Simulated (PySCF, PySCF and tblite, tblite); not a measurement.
**PhOCH2F (C7H7FO): conformers and averaged spectra**

Aim: find the conformers of PhOCH2F (C7H7FO) (`FCOc1ccccc1`), weigh them, and average their properties.

Programs: PySCF 2.14.0 with density-fitted response routines of our own, and tblite 0.8.0. All values are computed, except where a source is named. Atoms count from 0 throughout.

### Step 1. The starting structure

16 atoms, charge 0, multiplicity 1; geometry from: MMFF94s geometry.

Bonds of the start (Å): C1–H10 1.09, C1–H9 1.09, C1–O2 1.42, C3–C4 1.40, C3–C8 1.40, C4–C5 1.40, C4–H11 1.08, C5–C6 1.39, C5–H12 1.10, C6–C7 1.39, C6–H13 1.08, C7–C8 1.40, C7–H14 1.09, C8–H15 1.07, F0–C1 1.37, O2–C3 1.37.

### Step 2. GFN2-xTB relaxation, conformer 1

What the job is given:

```
{"job": {"xc": "GFN2-xTB", "basis": "xTB", "kind": "relax"}, "charge": 0, "multiplicity": 1}
F      2.935700     0.477200     0.891900
C      2.603900     0.514300    -0.437100
O      1.680500    -0.527400    -0.692800
C      0.390300    -0.312600    -0.270000
C     -0.013300     0.627800     0.686000
C     -1.364200     0.731400     1.037300
C     -2.305400    -0.113600     0.465500
C     -1.900800    -1.070300    -0.454800
C     -0.557100    -1.180500    -0.817400
H      3.515900     0.306400    -0.992200
H      2.231200     1.500100    -0.705000
H      0.695400     1.286900     1.166500
H     -1.672000     1.472200     1.785800
H     -3.347600    -0.037500     0.751900
H     -2.642700    -1.736500    -0.899000
H     -0.257400    -1.928800    -1.528000
```

Run with:

```console
$ OMP_NUM_THREADS=1 python ens_run.py task.json out
```

This one command runs the whole study; its stages follow in the order run.

Standard output:

```text
step      E/eV     max force
  0    -743.93168    1.601
  1    -743.99568    0.442
  2    -744.00960    0.394
  3    -744.02016    0.294
  4    -744.02545    0.199
  5    -744.02780    0.165
  6    -744.03032    0.147
  7    -744.03151    0.111
  8    -744.03204    0.071
  9    -744.03231    0.064
 10    -744.03258    0.057
 11    -744.03277    0.037
 12    -744.03277    0.037
 13    -744.03284    0.021
 14    -744.03293    0.025
 15    -744.03299    0.026
 16    -744.03308    0.027
 17    -744.03317    0.022
 18    -744.03331    0.038
 19    -744.03347    0.040
 20    -744.03360    0.023
 21    -744.03367    0.018
 22    -744.03372    0.021
 23    -744.03377    0.025
 24    -744.03383    0.019
 25    -744.03386    0.013
 26    -744.03388    0.013
 27    -744.03391    0.015
 28    -744.03393    0.018
 29    -744.03396    0.018
 30    -744.03399    0.015
 31    -744.03402    0.014
 32    -744.03404    0.015
 33    -744.03407    0.013
 34    -744.03409    0.010
 35    -744.03412    0.014
 36    -744.03415    0.020
 37    -744.03418    0.019
 38    -744.03422    0.015
 39    -744.03426    0.015
 40    -744.03428    0.015
 41    -744.03431    0.015
 42    -744.03434    0.016
 43    -744.03437    0.014
 44    -744.03440    0.010
 45    -744.03442    0.010
 46    -744.03443    0.009
 47    -744.03444    0.007
 48    -744.03445    0.007
 49    -744.03446    0.010
 50    -744.03447    0.012
 51    -744.03448    0.011
 52    -744.03450    0.011
 53    -744.03451    0.010
 54    -744.03453    0.008
 55    -744.03453    0.007
 56    -744.03454    0.006
 57    -744.03454    0.005
 58    -744.03455    0.005
 59    -744.03455    0.004
 60    -744.03455    0.004
```

Hardware: 1 thread of Intel Xeon 6975P-C, shared host.

Gain 0.103 eV; displacement 0.05 Å root mean square.

### Step 3. Shieldings, conformer 1: KT3/pcSseg-1 in water

What the job is given:

```
{"job": {"xc": "KT3", "basis": "pcSseg-1", "solvent": "water", "kind": "nmr", "pop": true}, "charge": 0, "multiplicity": 1}
F      2.980982     0.441212     0.899416
C      2.595863     0.486295    -0.421301
O      1.664852    -0.467499    -0.716823
C      0.363844    -0.299730    -0.274164
C     -0.029488     0.650216     0.656416
C     -1.363857     0.732047     1.022607
C     -2.299908    -0.125594     0.476301
C     -1.898714    -1.081828    -0.443611
C     -0.573911    -1.170319    -0.821100
H      3.489596     0.263662    -1.015450
H      2.241376     1.514402    -0.600563
H      0.685863     1.313348     1.116914
H     -1.665614     1.473447     1.747420
H     -3.336437    -0.054686     0.768600
H     -2.621978    -1.760174    -0.870681
H     -0.240070    -1.905855    -1.535391
```

Standard output:

```text
coarse grid: 14120 points
cycle   1  E = -452.3814624759  dE =  1.367e+00  |g| = 8.743e-01  |ddm| = 3.949e+00
cycle   2  E = -452.1824543002  dE =  1.990e-01  |g| = 1.376e+00  |ddm| = 1.762e+00
cycle   3  E = -452.5179253585  dE = -3.355e-01  |g| = 1.413e-01  |ddm| = 1.146e+00
cycle   4  E = -452.5220466524  dE = -4.121e-03  |g| = 5.494e-02  |ddm| = 1.716e-01
cycle   5  E = -452.5227602718  dE = -7.136e-04  |g| = 2.133e-02  |ddm| = 6.750e-02
cycle   6  E = -452.5228765898  dE = -1.163e-04  |g| = 5.878e-03  |ddm| = 2.347e-02
cycle   7  E = -452.5228850245  dE = -8.435e-06  |g| = 1.801e-03  |ddm| = 6.652e-03
final grid: 138872 points
cycle   8  E = -452.5927837402  dE = -2.021e-04  |g| = 3.001e-02  |ddm| = 1.175e-01
cycle   9  E = -452.5923570831  dE =  4.267e-04  |g| = 5.833e-02  |ddm| = 6.024e-02
cycle  10  E = -452.5929192153  dE = -5.621e-04  |g| = 3.891e-03  |ddm| = 4.357e-02
cycle  11  E = -452.5929225554  dE = -3.340e-06  |g| = 8.696e-04  |ddm| = 4.039e-03
cycle  12  E = -452.5929226693  dE = -1.139e-07  |g| = 3.266e-04  |ddm| = 8.221e-04
cycle  13  E = -452.5929226972  dE = -2.789e-08  |g| = 8.161e-05  |ddm| = 3.781e-04
cycle  14  E = -452.5929226988  dE = -1.602e-09  |g| = 3.025e-05  |ddm| = 9.281e-05
cycle  15  E = -452.5929226990  dE = -2.101e-10  |g| = 4.365e-06  |ddm| = 2.704e-05
converged SCF energy = -452.5929226990

GIAO shielding tensors (ppm)
atom      isotropic    diamagn.    paramagn.     s11        s22        s33       span
  0 F      336.219     477.263    -141.045    227.575    344.885    436.196    208.621
  1 C       82.129     239.793    -157.665     56.025     79.022    111.338     55.313
  2 O      164.930     398.562    -233.632    117.854    132.149    244.787    126.932
  3 C       31.724     256.278    -224.554    -42.379     27.975    109.577    151.956
  4 C       77.340     256.666    -179.325     -2.278     60.060    174.239    176.517
  5 C       61.052     252.204    -191.152    -38.652     49.535    172.273    210.925
  6 C       67.630     252.324    -184.693    -30.269     56.847    176.314    206.583
  7 C       61.356     251.547    -190.191    -37.114     49.050    172.132    209.246
  8 C       72.545     251.606    -179.060     -8.111     61.528    164.219    172.330
  9 H       25.396      25.999      -0.603     20.482     25.812     29.893      9.411
 10 H       25.390      29.085      -3.695     22.536     25.244     28.390      5.854
 11 H       24.502      33.428      -8.925     19.662     24.708     29.137      9.475
 12 H       24.193      31.019      -6.826     20.711     24.876     26.991      6.280
 13 H       24.504      30.180      -5.676     21.311     25.571     26.631      5.320
 14 H       24.180      30.094      -5.915     20.779     25.164     26.595      5.816
 15 H       24.540      31.708      -7.168     20.787     24.799     28.034      7.247
```

Run time: 18 s. Hardware: 1 thread of Intel Xeon 6975P-C, shared host; peak memory 0.86 GiB.

Key values: HOMO -5.91 eV, LUMO -1.18 eV; dipole 1.78 D.

### Step 4. Single-point energy, conformer 1: B3LYP/def2-SVP in water

The job, as its differences from that of step 3:

```diff
@@ -1,2 +1,2 @@
-{"job": {"xc": "KT3", "basis": "pcSseg-1", "solvent": "water", "kind": "nmr", "pop": true}, "charge": 0, "multiplicity": 1}
+{"job": {"xc": "B3LYP", "basis": "def2-SVP", "solvent": "water", "kind": "sp"}, "charge": 0, "multiplicity": 1}
 F      2.980982     0.441212     0.899416
```

Standard output:

```text
coarse grid: 14120 points
cycle   1  E = -445.5042636925  dE =  1.473e+00  |g| = 7.327e-01  |ddm| = 5.278e+00
cycle   2  E = -445.4297307385  dE =  7.453e-02  |g| = 9.874e-01  |ddm| = 1.461e+00
cycle   3  E = -445.6055287583  dE = -1.758e-01  |g| = 8.193e-02  |ddm| = 8.053e-01
cycle   4  E = -445.6068526914  dE = -1.324e-03  |g| = 3.455e-02  |ddm| = 1.094e-01
cycle   5  E = -445.6071465587  dE = -2.939e-04  |g| = 9.979e-03  |ddm| = 4.345e-02
cycle   6  E = -445.6071696679  dE = -2.311e-05  |g| = 3.362e-03  |ddm| = 1.259e-02
cycle   7  E = -445.6071723800  dE = -2.712e-06  |g| = 5.454e-04  |ddm| = 3.535e-03
final grid: 138872 points
cycle   8  E = -445.6912017524  dE = -4.484e-05  |g| = 6.284e-03  |ddm| = 4.842e-02
cycle   9  E = -445.6911967376  dE =  5.015e-06  |g| = 8.280e-03  |ddm| = 1.302e-02
cycle  10  E = -445.6912107636  dE = -1.403e-05  |g| = 9.443e-04  |ddm| = 7.204e-03
cycle  11  E = -445.6912109513  dE = -1.877e-07  |g| = 1.843e-04  |ddm| = 1.091e-03
cycle  12  E = -445.6912109561  dE = -4.796e-09  |g| = 1.049e-04  |ddm| = 2.519e-04
cycle  13  E = -445.6912109581  dE = -2.046e-09  |g| = 1.602e-05  |ddm| = 9.582e-05
cycle  14  E = -445.6912109582  dE = -5.809e-11  |g| = 4.043e-06  |ddm| = 2.251e-05
converged SCF energy = -445.6912109582
```

Run time: 8 s. Hardware: 1 thread of Intel Xeon 6975P-C, shared host; peak memory 0.75 GiB.

Key values: HOMO -6.60 eV, LUMO -0.36 eV; dipole 1.80 D.

### Step 5. Couplings, conformer 1: B3LYP/pcJ-1+6-31G*

The job, as its differences from that of step 4:

```diff
@@ -1,2 +1,2 @@
-{"job": {"xc": "B3LYP", "basis": "def2-SVP", "solvent": "water", "kind": "sp"}, "charge": 0, "multiplicity": 1}
+{"job": {"xc": "B3LYP", "basis": {"default": "6-31G*", "H": "pcJ-1", "F": "pcJ-1"}, "nuclei": ["H", "F", "P", "Si", "B"], "kind": "j"}, "charge": 0, "multiplicity": 1}
 F      2.980982     0.441212     0.899416
```

Standard output:

```text
coarse grid: 14120 points
cycle   1  E = -445.9662680959  dE =  1.556e+00  |g| = 7.540e-01  |ddm| = 3.947e+00
cycle   2  E = -445.8832148845  dE =  8.305e-02  |g| = 1.043e+00  |ddm| = 1.272e+00
cycle   3  E = -446.0736868132  dE = -1.905e-01  |g| = 9.580e-02  |ddm| = 7.310e-01
cycle   4  E = -446.0753563617  dE = -1.670e-03  |g| = 4.681e-02  |ddm| = 1.276e-01
cycle   5  E = -446.0758885050  dE = -5.321e-04  |g| = 1.567e-02  |ddm| = 5.572e-02
cycle   6  E = -446.0759507963  dE = -6.229e-05  |g| = 4.358e-03  |ddm| = 1.827e-02
cycle   7  E = -446.0759554496  dE = -4.653e-06  |g| = 1.057e-03  |ddm| = 4.672e-03
final grid: 138872 points
cycle   8  E = -446.0193252439  dE = -7.197e-05  |g| = 7.229e-03  |ddm| = 3.381e-02
cycle   9  E = -446.0193185745  dE =  6.669e-06  |g| = 9.423e-03  |ddm| = 1.327e-02
cycle  10  E = -446.0193372425  dE = -1.867e-05  |g| = 1.341e-03  |ddm| = 7.648e-03
cycle  11  E = -446.0193376065  dE = -3.640e-07  |g| = 3.533e-04  |ddm| = 1.536e-03
cycle  12  E = -446.0193376287  dE = -2.220e-08  |g| = 1.880e-04  |ddm| = 4.562e-04
cycle  13  E = -446.0193376363  dE = -7.603e-09  |g| = 2.748e-05  |ddm| = 1.684e-04
cycle  14  E = -446.0193376364  dE = -1.564e-10  |g| = 1.100e-05  |ddm| = 3.131e-05
converged SCF energy = -446.0193376364

Indirect spin-spin couplings (Hz)
  i      j    bonds     total        FC       PSO       DSO        SD
  0 F    9 H    2     56.509    57.866     3.412    -1.079    -3.690
  0 F   10 H    2     64.351    65.497     3.477    -0.892    -3.730
  0 F   11 H    5      4.663     4.629    -1.793     1.679     0.149
  0 F   12 H    6      0.211     0.430     0.173    -0.378    -0.013
  0 F   13 H    7     -0.434    -0.136     0.509    -0.755    -0.052
  0 F   15 H    5     -0.494    -0.474     0.834    -0.944     0.090
  9 H   10 H    2     -5.057    -4.533     1.526    -2.050         -
  9 H   11 H    5     -0.464    -0.054     1.011    -1.421         -
  9 H   12 H    6     -0.269     0.071     0.787    -1.127         -
  9 H   13 H    7     -0.340     0.004     0.698    -1.042         -
  9 H   14 H    6     -0.230     0.083     0.646    -0.959         -
 10 H   11 H    5      0.543    -0.230    -1.761     2.535         -
 10 H   13 H    7     -0.327    -0.042     0.490    -0.775         -
 10 H   14 H    6     -0.344    -0.013     0.596    -0.927         -
 10 H   15 H    5     -0.384    -0.042     0.715    -1.057         -
 11 H   12 H    3      9.684     9.800    -0.060    -0.057         -
 11 H   14 H    5     -0.198     0.455     1.142    -1.795         -
 11 H   15 H    4      2.066     2.753     1.244    -1.930         -
 12 H   13 H    3      8.410     8.637     0.203    -0.431         -
 12 H   14 H    4      0.782     1.445     1.219    -1.882         -
 12 H   15 H    5     -0.211     0.452     1.198    -1.861         -
 13 H   14 H    3      8.311     8.530     0.227    -0.446         -
 13 H   15 H    4      0.286     0.941     1.190    -1.845         -
 14 H   15 H    3      9.364     9.567     0.163    -0.366         -
```

Run time: 27 s. Hardware: 1 thread of Intel Xeon 6975P-C, shared host; peak memory 0.97 GiB.

Key values: HOMO -6.39 eV, LUMO -0.11 eV; dipole 1.59 D.

### Step 6. The ensemble: properties at KT3/pcSseg-1 in water

What the job is given:

```
{"job": {"study": "conf", "smiles": "FCOc1ccccc1", "search": {"seed": 5649, "n_embed": 90, "ff_keep": 18, "window": 3.0, "nmax": 9, "temps": [180, 230, 298.15, 330, 400], "t_ref": 298.15, "order": 0.002}, "level": {"nmr": {"xc": "KT3", "basis": "pcSseg-1", "solvent": "water"}, "sp": {"xc": "B3LYP", "basis": "def2-SVP", "solvent": "water"}, "j": {"xc": "B3LYP", "basis": {"default": "6-31G*", "H": "pcJ-1", "F": "pcJ-1"}, "nuclei": ["H", "F", "P", "Si", "B"]}}, "kind": "conf"}, "charge": 0, "multiplicity": 1}
F      2.980982     0.441212     0.899416
C      2.595863     0.486295    -0.421301
O      1.664852    -0.467499    -0.716823
C      0.363844    -0.299730    -0.274164
C     -0.029488     0.650216     0.656416
C     -1.363857     0.732047     1.022607
C     -2.299908    -0.125594     0.476301
C     -1.898714    -1.081828    -0.443611
C     -0.573911    -1.170319    -0.821100
H      3.489596     0.263662    -1.015450
H      2.241376     1.514402    -0.600563
H      0.685863     1.313348     1.116914
H     -1.665614     1.473447     1.747420
H     -3.336437    -0.054686     0.768600
H     -2.621978    -1.760174    -0.870681
H     -0.240070    -1.905855    -1.535391
```

Standard output:

```text
conformer  sym    E(xTB)   E(DFT)   G(298.15 K)  weight  dipole/D
    1     C1      0.000    0.000    0.000   1.0000    1.798

mean shielding (ppm) by class
class atoms           180 K      230 K   298.15 K      330 K      400 K
  0 F  0            336.219    336.219    336.219    336.219    336.219
  1 C  1             82.129     82.129     82.129     82.129     82.129
  2 O  2             164.93     164.93     164.93     164.93     164.93
  3 C  3             31.724     31.724     31.724     31.724     31.724
  4 C  4,8           74.943     74.943     74.943     74.943     74.943
  5 C  5,7           61.204     61.204     61.204     61.204     61.204
  6 C  6              67.63      67.63      67.63      67.63      67.63
  7 H  9,10          25.393     25.393     25.393     25.393     25.393
  8 H  11,15         24.521     24.521     24.521     24.521     24.521
  9 H  12,14         24.186     24.186     24.186     24.186     24.186
 10 H  13            24.504     24.504     24.504     24.504     24.504
```

The search (ETKDG, MMFF94s, GFN2-xTB) embedded 90 structures, kept 2 distinct ones after the force field and 2 after xTB; 1 was carried on (window 3.0 kcal/mol at the search's own energies). Energies: B3LYP/def2-SVP in water with D3(BJ).

The conformers at 298 K:

```
no.  group  mirror pair  ΔE xTB  ΔE DFT    ΔG  weight (%)  μ (D)  F0–C1–O2–C3 (°)  C1–O2–C3–C4 (°)     A, B, C (GHz)
  1     C1          yes    0.00    0.00  0.00       100.0   1.80               74              -12  4.11, 1.07, 0.88
```

Energies in kcal/mol. ΔG holds xTB vibrations and rotation, symmetry numbers and mirror pairs.

Shifts against references run at the same level ($^{1}$H TMS 31.74, $^{13}$C TMS 185.6 ppm of shielding), by class of atoms, at 298 K:

```
   atoms                               environment    average
      C3            aromatic carbon bearing oxygen      153.8
  C5, C7                               aromatic CH      124.4
      C6                               aromatic CH      117.9
  C4, C8                               aromatic CH      110.6
      C1                 sp3 CH2 bonded to F and O      103.4
H12, H14                hydrogen on an aromatic CH       7.55
     H13                hydrogen on an aromatic CH       7.23
H11, H15                hydrogen on an aromatic CH       7.22
 H9, H10  hydrogen on an sp3 CH2 bonded to F and O       6.34
      F0                 fluorine on an sp3 carbon  336.2 (σ)
      O2                              ether oxygen  164.9 (σ)
```

Couplings (Hz, B3LYP/pcJ-1+6-31G*; one pair named for each class), from conformers that hold 100 % of the weight:

```
   pair  bonds  average
  F0–H9      2     60.4
 H9–H10      2     -5.1
H11–H12      3      9.5
H12–H13      3      8.4
H11–H15      4      2.1
H12–H14      4      0.8
```

Effective distances for nuclear Overhauser effects, ⟨r⁻⁶⟩^(−1/6) over all pairs of two classes (Å): H12···H13 2.47; H11···H12 2.75; H9···H11 2.88.

### Step 7. What came out

```
                                        quantity                                                 value
                                      conformers  1; the first in weight is no. 1 (C1), 100 % at 298 K
                         root-mean-square dipole                                                1.80 D
averaged $^{13}$C shifts (KT3/pcSseg-1 in water)                 153.8, 124.4, 117.9, 110.6, 103.4 ppm
 averaged $^{1}$H shifts (KT3/pcSseg-1 in water)                            7.55, 7.23, 7.22, 6.34 ppm
```

**Reading.** The search found one conformer in the window, so the averages are its own values.
